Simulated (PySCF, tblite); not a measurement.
**C4H9FSeSi: geometry, infrared bands and NMR shifts**

What infrared bands and NMR shifts should C4H9FSeSi (`FC[SiH2][C@@H]1CC[Se]1`) show?

Computed with tblite 0.8.0 and PySCF 2.14.0, with density-fitted response routines of our own, on a single molecule in the gas phase. Atoms count from 0, in the outputs and in this text.

**1. Starting geometry**

16 atoms, charge 0, multiplicity 1; geometry from: force field or distance geometry start.

Bonds of the start (Å): F0–C1 1.39, C1–Si2 1.86, Si2–C3 1.86, C3–C4 1.52, C4–C5 1.52, C5–Se6 1.94, Se6–C3 1.93, C1–H7 1.13, C1–H8 1.09, Si2–H9 1.47, Si2–H10 1.47, C3–H11 1.12, C4–H12 1.11, C4–H13 1.11, C5–H14 1.12, C5–H15 1.10.

**2. Geometry optimisation with GFN2-xTB**

What the job is given:

```
{"job": {"kind": "relax", "xc": "GFN2-xTB", "basis": "xTB"}, "charge": 0, "multiplicity": 1}
F      3.581400     0.553100    -0.541200
C      2.406000     0.785500     0.164000
Si     1.087000    -0.462200    -0.260300
C     -0.256700    -0.397500     1.024400
C     -1.583700    -0.774400     0.396500
C     -2.247000     0.588200     0.344200
Se    -0.898400     1.352900     1.510600
H      2.676400     0.686300     1.256000
H      2.046200     1.787900    -0.062300
H      1.609300    -1.837000    -0.232600
H      0.573600    -0.114500    -1.598200
H      0.032600    -1.023900     1.900700
H     -1.401600    -1.229500    -0.599000
H     -2.111300    -1.524700     1.013100
H     -3.230000     0.593100     0.875400
H     -2.291400     1.025700    -0.667800
```

Run with:

```bash
> OMP_NUM_THREADS=1 python probes_run.py task.json out
```

One launch serves the whole session: the jobs run in the order shown.

The log of the run:

```text
step      E/eV     max force
  0    -618.75872    1.513
  1    -618.89443    0.788
  2    -618.93644    0.405
  3    -618.96787    0.331
  4    -618.98610    0.423
  5    -618.99972    0.443
  6    -619.01156    0.304
  7    -619.02018    0.254
  8    -619.02701    0.250
  9    -619.03318    0.203
 10    -619.03798    0.183
 11    -619.04124    0.127
 12    -619.04396    0.123
 13    -619.04683    0.151
 14    -619.04969    0.136
 15    -619.05206    0.133
 16    -619.05384    0.124
 17    -619.05534    0.112
 18    -619.05685    0.139
 19    -619.05825    0.109
 20    -619.05923    0.092
 21    -619.05985    0.060
 22    -619.06036    0.057
 23    -619.06092    0.059
 24    -619.06153    0.070
 25    -619.06206    0.073
 26    -619.06244    0.058
 27    -619.06272    0.042
 28    -619.06300    0.051
 29    -619.06328    0.053
 30    -619.06355    0.046
 31    -619.06378    0.042
 32    -619.06403    0.044
 33    -619.06440    0.075
 34    -619.06496    0.090
 35    -619.06567    0.073
 36    -619.06638    0.061
 37    -619.06697    0.047
 38    -619.06749    0.058
 39    -619.06808    0.062
 40    -619.06878    0.077
 41    -619.06953    0.072
 42    -619.07029    0.074
 43    -619.07099    0.067
 44    -619.07158    0.056
 45    -619.07205    0.057
 46    -619.07245    0.055
 47    -619.07287    0.057
 48    -619.07330    0.048
 49    -619.07366    0.047
 50    -619.07396    0.042
 51    -619.07427    0.041
 52    -619.07463    0.056
 53    -619.07498    0.050
 54    -619.07528    0.051
 55    -619.07559    0.060
 56    -619.07602    0.055
 57    -619.07667    0.070
 58    -619.07739    0.073
 59    -619.07796    0.058
 60    -619.07828    0.041
 61    -619.07851    0.035
 62    -619.07886    0.052
 63    -619.07938    0.059
 64    -619.07989    0.058
 65    -619.08026    0.053
 66    -619.08055    0.042
 67    -619.08086    0.046
 68    -619.08124    0.049
 69    -619.08163    0.048
 70    -619.08201    0.055
 71    -619.08240    0.053
 72    -619.08279    0.048
 73    -619.08314    0.043
 74    -619.08341    0.037
 75    -619.08364    0.044
 76    -619.08386    0.039
 77    -619.08406    0.036
 78    -619.08423    0.030
 79    -619.08439    0.031
 80    -619.08456    0.032
 81    -619.08474    0.030
 82    -619.08486    0.022
 83    -619.08493    0.019
 84    -619.08500    0.024
 85    -619.08510    0.025
 86    -619.08521    0.031
 87    -619.08531    0.028
 88    -619.08540    0.029
 89    -619.08550    0.033
 90    -619.08562    0.033
 91    -619.08578    0.034
 92    -619.08596    0.037
 93    -619.08614    0.029
 94    -619.08633    0.029
 95    -619.08651    0.034
 96    -619.08668    0.036
 97    -619.08685    0.030
 98    -619.08702    0.029
 99    -619.08721    0.034
100    -619.08744    0.040
101    -619.08771    0.045
102    -619.08800    0.040
103    -619.08822    0.070
104    -619.08829    0.065
105    -619.08860    0.045
106    -619.08878    0.032
107    -619.08906    0.036
108    -619.08924    0.032
109    -619.08943    0.031
110    -619.08952    0.028
111    -619.08962    0.022
112    -619.08967    0.022
113    -619.08971    0.016
114    -619.08974    0.013
115    -619.08976    0.015
116    -619.08978    0.014
117    -619.08980    0.010
```

Along the way: (not every step is listed)

| step | energy from step 0 (eV) | largest force (eV/Å) |
| --- | --- | --- |
| 0 | 0.0000 | 1.5131 |
| 1 | -0.1357 | 0.7879 |
| 2 | -0.1777 | 0.4051 |
| 3 | -0.2091 | 0.3311 |
| 4 | -0.2274 | 0.4229 |
| 5 | -0.2410 | 0.4431 |
| 6 | -0.2528 | 0.3038 |
| 7 | -0.2615 | 0.2540 |
| 8 | -0.2683 | 0.2496 |
| 18 | -0.2981 | 0.1393 |
| 28 | -0.3043 | 0.0507 |
| 38 | -0.3088 | 0.0581 |
| 48 | -0.3146 | 0.0481 |
| 58 | -0.3187 | 0.0730 |
| 68 | -0.3225 | 0.0486 |
| 78 | -0.3255 | 0.0300 |
| 88 | -0.3267 | 0.0287 |
| 98 | -0.3283 | 0.0292 |
| 108 | -0.3305 | 0.0321 |
| 112 | -0.3309 | 0.0224 |
| 113 | -0.3310 | 0.0156 |
| 114 | -0.3310 | 0.0127 |
| 115 | -0.3310 | 0.0145 |
| 116 | -0.3311 | 0.0137 |
| 117 | -0.3311 | 0.0100 |

Close pairs (by a distance rule), those that changed most:

| bond | before (Å) | after (Å) | change (Å) |
| --- | --- | --- | --- |
| C3–Se6 | 1.927 | 2.009 | +0.082 |
| C1–Si2 | 1.865 | 1.914 | +0.050 |
| Si2–C3 | 1.860 | 1.903 | +0.043 |
| C5–Se6 | 1.940 | 1.983 | +0.042 |
| C1–H7 | 1.129 | 1.093 | -0.036 |
| C5–H14 | 1.117 | 1.088 | -0.030 |
| C3–H11 | 1.115 | 1.090 | -0.025 |
| C4–H12 | 1.110 | 1.091 | -0.018 |

The next job starts from the end point, and lists it.

**3. Vibrational analysis with GFN2-xTB**

What the job is given:

```
{"job": {"kind": "ir", "xc": "GFN2-xTB", "basis": "xTB"}, "charge": 0, "multiplicity": 1}
F      3.549901     0.714668    -0.644107
C      2.536186     0.689904     0.291369
Si     1.057268    -0.324820    -0.377199
C     -0.265306    -0.337583     0.991687
C     -1.633768    -0.876590     0.564191
C     -2.303234     0.445261     0.203853
Se    -1.011453     1.507111     1.268867
H      2.968959     0.263460     1.200373
H      2.271913     1.731993     0.492670
H      1.469206    -1.706680    -0.645142
H      0.534465     0.321347    -1.582582
H      0.096596    -0.750869     1.933682
H     -1.593113    -1.593429    -0.257633
H     -2.145628    -1.347197     1.404545
H     -3.334711     0.565703     0.527744
H     -2.204878     0.706666    -0.848761
```

The log of the run:

```text
mode    cm-1     km/mol
  1      40.4      0.91
  2      55.8      6.60
  3      72.5      2.28
  4     107.8      0.75
  5     158.3      5.19
  6     244.6      1.50
  7     290.0      4.33
  8     410.1      1.96
  9     440.5     32.94
 10     516.9     10.54
 11     581.8     22.74
 12     664.7      8.22
 13     690.8     54.59
 14     700.1    133.43
 15     723.0    161.91
 16     755.4     62.41
 17     764.0    214.81
 18     808.4      2.80
 19     921.9      5.28
 20    1001.7      3.73
 21    1031.6     59.33
 22    1036.0      2.22
 23    1052.2     13.28
 24    1069.8      6.47
 25    1148.1     13.91
 26    1193.6      8.24
 27    1196.8     17.11
 28    1221.4      5.26
 29    1274.0      0.52
 30    1287.8      0.58
 31    1430.1      4.14
 32    1436.9      2.36
 33    1491.7      0.31
 34    2244.2    352.77
 35    2265.3    188.57
 36    2942.9     26.42
 37    2946.6     26.28
 38    2951.3     29.86
 39    2967.5     28.52
 40    2981.8     33.39
 41    2989.6     29.56
 42    2999.1     32.34
```

Which atoms move in the most intense modes:

| cm⁻¹ | km/mol | atoms |
| --- | --- | --- |
| 691 | 54.6 | C3 28 %, H9 14 %, H10 13 % |
| 700 | 133.4 | C1 30 %, H10 27 %, H9 23 % |
| 723 | 161.9 | Si2 39 %, C1 20 % |
| 755 | 62.4 | H7 27 %, H8 27 %, C1 22 %, H9 12 % |
| 764 | 214.8 | H10 48 %, H9 36 % |
| 1032 | 59.3 | C1 52 %, F0 39 % |
| 2244 | 352.8 | H9 95 % |
| 2265 | 188.6 | H10 95 % |

**4. Shielding tensors: PBE0/pcSseg-1**

Same as in step 3 but for these lines:

```diff
@@ -1,2 +1,2 @@
-{"job": {"kind": "ir", "xc": "GFN2-xTB", "basis": "xTB"}, "charge": 0, "multiplicity": 1}
+{"job": {"kind": "nmr", "xc": "PBE0", "basis": "pcSseg-1"}, "charge": 0, "multiplicity": 1}
 F      3.549901     0.714668    -0.644107
```

With the program's defaults for keys left out, this is: GIAO PBE0/pcSseg-1 NMR shielding, non-relativistic, gas phase.

The log of the run:

```text
coarse grid: 62016 points
cycle   1  E = -2947.6577474916  dE = -4.112e-01  |g| = 7.961e-01  |ddm| = 3.728e+00
cycle   2  E = -2947.6392141714  dE =  1.853e-02  |g| = 7.228e-01  |ddm| = 7.182e-01
cycle   3  E = -2947.6999698641  dE = -6.076e-02  |g| = 1.961e-01  |ddm| = 5.145e-01
cycle   4  E = -2947.7064310262  dE = -6.461e-03  |g| = 3.811e-02  |ddm| = 1.645e-01
cycle   5  E = -2947.7067366189  dE = -3.056e-04  |g| = 1.542e-02  |ddm| = 4.816e-02
cycle   6  E = -2947.7067906099  dE = -5.399e-05  |g| = 2.966e-03  |ddm| = 1.477e-02
cycle   7  E = -2947.7067920568  dE = -1.447e-06  |g| = 9.711e-04  |ddm| = 3.273e-03
final grid: 129784 points
cycle   8  E = -2947.7067507390  dE =  2.318e-07  |g| = 1.459e-03  |ddm| = 2.987e-03
cycle   9  E = -2947.7067498533  dE =  8.857e-07  |g| = 2.370e-03  |ddm| = 3.738e-03
cycle  10  E = -2947.7067512983  dE = -1.445e-06  |g| = 1.926e-04  |ddm| = 2.316e-03
cycle  11  E = -2947.7067513068  dE = -8.459e-09  |g| = 2.051e-05  |ddm| = 1.640e-04
cycle  12  E = -2947.7067513069  dE = -1.173e-10  |g| = 7.188e-06  |ddm| = 2.717e-05
converged SCF energy = -2947.7067513069

GIAO shielding tensors (ppm)
atom      isotropic    diamagn.    paramagn.     s11        s22        s33       span
  0 F      479.939     468.652      11.286    436.274    484.223    519.319     83.045
  1 C      109.857     248.919    -139.063     58.438     82.514    188.618    130.180
  2 Si     391.587     879.188    -487.601    368.033    378.689    428.038     60.005
  3 C      163.920     251.239     -87.319    144.188    154.262    193.312     49.124
  4 C      154.944     247.813     -92.870    124.394    168.079    172.358     47.965
  5 C      160.035     248.923     -88.888    138.486    155.037    186.582     48.096
  6 Se    1429.924    2999.687   -1569.764    622.731   1305.204   2361.836   1739.106
  7 H       26.872      29.086      -2.213     22.153     27.940     30.524      8.371
  8 H       26.641      29.768      -3.127     21.564     26.973     31.388      9.824
  9 H       27.111      28.891      -1.780     23.511     25.008     32.813      9.301
 10 H       26.987      28.910      -1.923     23.865     26.409     30.687      6.822
 11 H       29.079      31.784      -2.704     24.322     27.859     35.057     10.735
 12 H       29.624      30.097      -0.473     24.653     26.759     37.459     12.806
 13 H       27.961      29.916      -1.955     24.384     26.173     33.325      8.942
 14 H       28.881      29.071      -0.190     24.221     25.687     36.735     12.514
 15 H       27.828      29.690      -1.862     23.997     26.002     33.484      9.487
```

Run time: 76 s. Hardware: 1 thread of Arm Neoverse N1, shared host; peak memory 0.81 GiB.

Shifts follow as δ = σ(reference) − σ, with reference shieldings (ppm) from runs at the same level and on the same kind of geometry: 1H TMS 31.72, 13C TMS 186.9, 29Si TMS 349.2, 19F CFCl3 170.9, 77Se Me2Se 1758. The references are single molecules in the gas phase, so shifts against H2O, NH3, PH3, H3PO4 or CFCl3 are not on the usual liquid scales and can be off by tens of ppm.

| atoms | environment | σ (ppm) | δ (ppm) |
| --- | --- | --- | --- |
| C1 | sp3 CH2 bonded to F and Si | 109.9 | 77.1 |
| C4 | sp3 CH2 in a ring | 154.9 | 32.0 |
| C5 | sp3 CH2 bonded to Se | 160.0 | 26.9 |
| C3 | sp3 CH bonded to Se and Si | 163.9 | 23.0 |
| H8 | hydrogen on an sp3 CH2 bonded to F and Si | 26.64 | 5.08 |
| H7 | hydrogen on an sp3 CH2 bonded to F and Si | 26.87 | 4.84 |
| H10 | hydrogen on a silicon bonded to 2 C | 26.99 | 4.73 |
| H9 | hydrogen on a silicon bonded to 2 C | 27.11 | 4.61 |
| H15 | hydrogen on an sp3 CH2 bonded to Se | 27.83 | 3.89 |
| H13 | hydrogen on an sp3 CH2 in a ring | 27.96 | 3.76 |
| H14 | hydrogen on an sp3 CH2 bonded to Se | 28.88 | 2.84 |
| H11 | hydrogen on an sp3 CH bonded to Se and Si | 29.08 | 2.64 |
| H12 | hydrogen on an sp3 CH2 in a ring | 29.62 | 2.09 |
| F0 | fluorine on an sp3 carbon | 479.9 | -309.0 |
| Si2 | silicon bonded to 2 C, 2 H | 391.6 | -42.4 |
| Se6 | selenium bonded to 2 C, in a 4-membered ring | 1430 | 328 |

The run also stored atomic charges by several schemes (e):

| atoms | Mulliken | IAO | Hirshfeld | ESP fit |
| --- | --- | --- | --- | --- |
| F0 | -0.35 | -0.33 | -0.13 | -0.22 |
| C1 | -0.13 | -0.23 | -0.07 | -0.10 |
| Si2 | 0.69 | 0.75 | 0.32 | 0.34 |
| C3 | -0.56 | -0.47 | -0.12 | -0.22 |
| C4 | -0.16 | -0.25 | -0.07 | -0.41 |
| C5 | -0.23 | -0.35 | -0.08 | -0.08 |
| Se6 | -0.13 | 0.07 | 0.02 | -0.14 |

Mayer bond orders: F0–C1 0.84, C1–Si2 0.92, Si2–C3 0.81, C3–C4 0.97, C4–C5 1.00, C5–Se6 1.02, Se6–C3 1.01.

Ring of atoms C3, C4, C5, Se6: NICS(0) -1.4, NICS(1) 0.7, NICS(1)zz 9.1 ppm (means of both faces).

The fields below are evaluated on a grid from the run's orbitals.

Frontier orbitals at PBE0/pcSseg-1, with the share of their density that lies nearest to each atom:

| orbital | energy (eV) | lies on |
| --- | --- | --- |
| HOMO | -6.24 | Se6 77 % |
| LUMO | -0.86 | Se6 48 %; C3 16 %; C5 12 % |

ELF in a plane through or near 5 of the atoms.

Ten even steps from '0' (0.00) to '9' (1.00):
```
0000000000000000000000000000
0000000000000000000000000000
0000000000000132100000000000
0000000000001575310000000000
0000000010003787410000000000
0000000163003787521011000000
0000000065000376344479820000
0001452134100032365699950000
0003787435421100262499940000
0004865748611310155467510000
0003788538185241256310000000
0001466114175131587200000000
0000121005622311899500000000
0000000019999501999710000000
0000000049999700799400000000
0000000049999600154000000000
0000000007998300000000000000
0000000000221000000000000000
0000000000000000000000000000
0000000000000000000000000000
```
The map spans 12.5 Å across and 9.1 Å up, centred on the molecule. Atoms in the plane (x, y in Å): F0 (-3.7, 0.2), Si2 (-1.1, -0.5), C5 (2.2, 0.7), H9 (-1.3, -1.9), H12 (1.7, -1.4).

On the surface of density 0.002 e/bohr³ the electrostatic potential runs from -1.15 V near F0 to 1.09 V near H7.

**5. Outcome**

```
                                 quantity                                                     value
strongest single infrared mode (GFN2-xTB)                                     2244 cm⁻¹, 353 km/mol
             zero-point energy (GFN2-xTB)                                             73.1 kcal/mol
   13C shifts against TMS (PBE0/pcSseg-1)                                77.1, 32.0, 26.9, 23.0 ppm
    1H shifts against TMS (PBE0/pcSseg-1)  5.08, 4.84, 4.73, 4.61, 3.89, 3.76, 2.84, 2.64, 2.09 ppm
 19F shifts against CFCl3 (PBE0/pcSseg-1)                                                -309.0 ppm
  29Si shifts against TMS (PBE0/pcSseg-1)                                                 -42.4 ppm
77Se shifts against Me2Se (PBE0/pcSseg-1)                                                   328 ppm
    surface potential, least and greatest                                        -1.15 V and 1.09 V
```

What this shows: The optimisation took 117 steps and gained 0.331 eV; among the close pairs (by a distance rule), C3–Se6 changed most, from 1.927 to 2.009 Å. All 42 modes are real, so the xTB geometry is a minimum. The strongest single mode, at 2244 cm⁻¹, moves mainly H9. GFN2-xTB is a fitted tight-binding method: band positions and strengths are rough. Its intensities can rank the bands wrongly. The most deshielded carbon is C1 (sp3 CH2 bonded to F and Si), at 77.1 ppm: pulled downfield by the heteroatom. At PBE0/pcSseg-1: Shielding is most anisotropic at Se6 (span 1739 ppm, paramagnetic term -1570 ppm). By nearest atom (PBE0/pcSseg-1), the HOMO sits on Se6 77 % and the LUMO on Se6 48 %; C3 16 %. Spin-orbit coupling is left out, which matters for shieldings and couplings at and beside the heavy atoms.
